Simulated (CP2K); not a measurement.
# CH2OSTe (SMILES OC(=S)[TeH]) at PM6

Aim: a single-point energy of CH2OSTe. 

The calculation is run with CP2K 2026.2.

3 further runs of the same task are left out: 2 that didn't finish, 1 set aside as unsound or not needed.

## 1. The system as given

CH2OSTe has 6 atoms, charge 0, and is taken as a singlet. SMILES: `OC(=S)[TeH]`. The shape comes from GFN2-xTB, which is rough for such elements, and wasn't checked as a minimum. This is one conformer, not always the lowest.

Bond lengths: O1–C2 1.330 Å, C2–S3 1.614 Å, C2–Te4 2.139 Å, O1–H5 0.969 Å, Te4–H6 1.627 Å. Angles: O1–C2–S3 120.1°, O1–C2–Te4 115.9°, S3–C2–Te4 123.9°, C2–O1–H5 113.8°, C2–Te4–H6 91.1°.

## 2. A single-point energy at PM6

Contents of qs.inp:

```
&GLOBAL
   PROJECT_NAME qs
   RUN_TYPE ENERGY
   PRINT_LEVEL MEDIUM
&END GLOBAL

&FORCE_EVAL
   METHOD QUICKSTEP
   &DFT
      &QS
         METHOD PM6
         EPS_DEFAULT 1.0E-10
         &SE
            &COULOMB
               CUTOFF [angstrom] 50
               RC_RANGE [angstrom] 0
            &END COULOMB
            &EXCHANGE
               CUTOFF [angstrom] 50
               RC_RANGE [angstrom] 0
            &END EXCHANGE
         &END SE
      &END QS
      &POISSON
         PERIODIC NONE
         POISSON_SOLVER ANALYTIC
      &END POISSON
      &SCF
         SCF_GUESS ATOMIC
         EPS_SCF 1.0E-06
         MAX_SCF 150
         ADDED_MOS 2
         &DIAGONALIZATION
            ALGORITHM STANDARD
         &END DIAGONALIZATION
         &MIXING
            METHOD DIRECT_P_MIXING
            ALPHA 0.4
         &END MIXING
      &END SCF
      &PRINT
         &MOMENTS
            PERIODIC F
            REFERENCE COM
            MAX_MOMENT 1
         &END MOMENTS
         &MO ON
            ENERGIES T
            OCCUPATION_NUMBERS T
            NDIGITS 6
            &EACH
               QS_SCF 0
            &END EACH
            ADD_LAST NUMERIC
         &END MO
         &HIRSHFELD OFF
         &END HIRSHFELD
      &END PRINT
   &END DFT
   &SUBSYS
      &CELL
         ABC 15.3 14 15.2
         PERIODIC NONE
      &END CELL
      &COORD
         O      1.314350    -0.547260    -0.681110
         C      0.327810    -0.301420     0.176980
         S      0.325610    -1.000870     1.631800
         Te    -1.199660     1.028850    -0.509370
         H      1.227150    -0.075210    -1.522320
         H     -1.995260     0.895910     0.904020
      &END COORD
      &TOPOLOGY
         &CENTER_COORDINATES
         &END CENTER_COORDINATES
      &END TOPOLOGY
   &END SUBSYS
&END FORCE_EVAL
```

The run is started by

```
OMP_NUM_THREADS=1 cp2k.psmp -i qs.inp -o qs.out
```

Output:

```text
CP2K| version string:                                       CP2K version 2026.2
[...]
 GLOBAL| Method name                                                        CP2K
[...]
 GLOBAL| Run type                                                         ENERGY
[...]
                             - Atoms:                                          6
[...]
                             - Spherical basis functions:                     23
[...]
 Number of electrons:                                                         24
[...]
     1 P_Mix/Diag. 0.40E+00    0.0     0.67398543       -28.6638936569 -2.87E+01
[...]
    24 DIIS/Diag.  0.13E-06    0.0     0.00000093       -33.6967964185 -1.22E-12
  *** SCF run converged in    24 steps ***
  Core-core repulsion energy [eV]:                           1232.45291936953527
  Core Hamiltonian energy [eV]:                             -1431.03940848194429
  Two-electron integral energy [eV]:                        -1436.69994593459637
  Electronic energy [eV]:                                   -2149.38938144924214
  Total energy [eV]:                                         -916.93646207970733
  Atomic reference energy [eV]:                               916.62508295738439
  Heat of formation [kcal/mol]:                                -7.18057371309977
[...]
 SE_DIPOLE| Moment [Debye]          1.89331796      -1.85707510       1.17625860
 SE_DIPOLE| Derivative [a.u.]       0.00000000       0.00000000       0.00000000
 ENERGY| Total FORCE_EVAL ( QS ) energy [hartree]            -33.696796418487963
[...]
```

It took 1.2 s on 1 thread of Intel Xeon Platinum 8488C (Sapphire Rapids), shared host; peak memory 0.19 GiB.

## 3. Outcome

At PM6:

| quantity | value |
| --- | --- |
| total energy | -33.69680 Eh |
| dipole moment | 2.90 D |
| HOMO energy | -9.03 eV |
| LUMO energy | -1.23 eV |
| HOMO–LUMO gap | 7.80 eV |
| heat of formation | -7.2 kcal/mol |
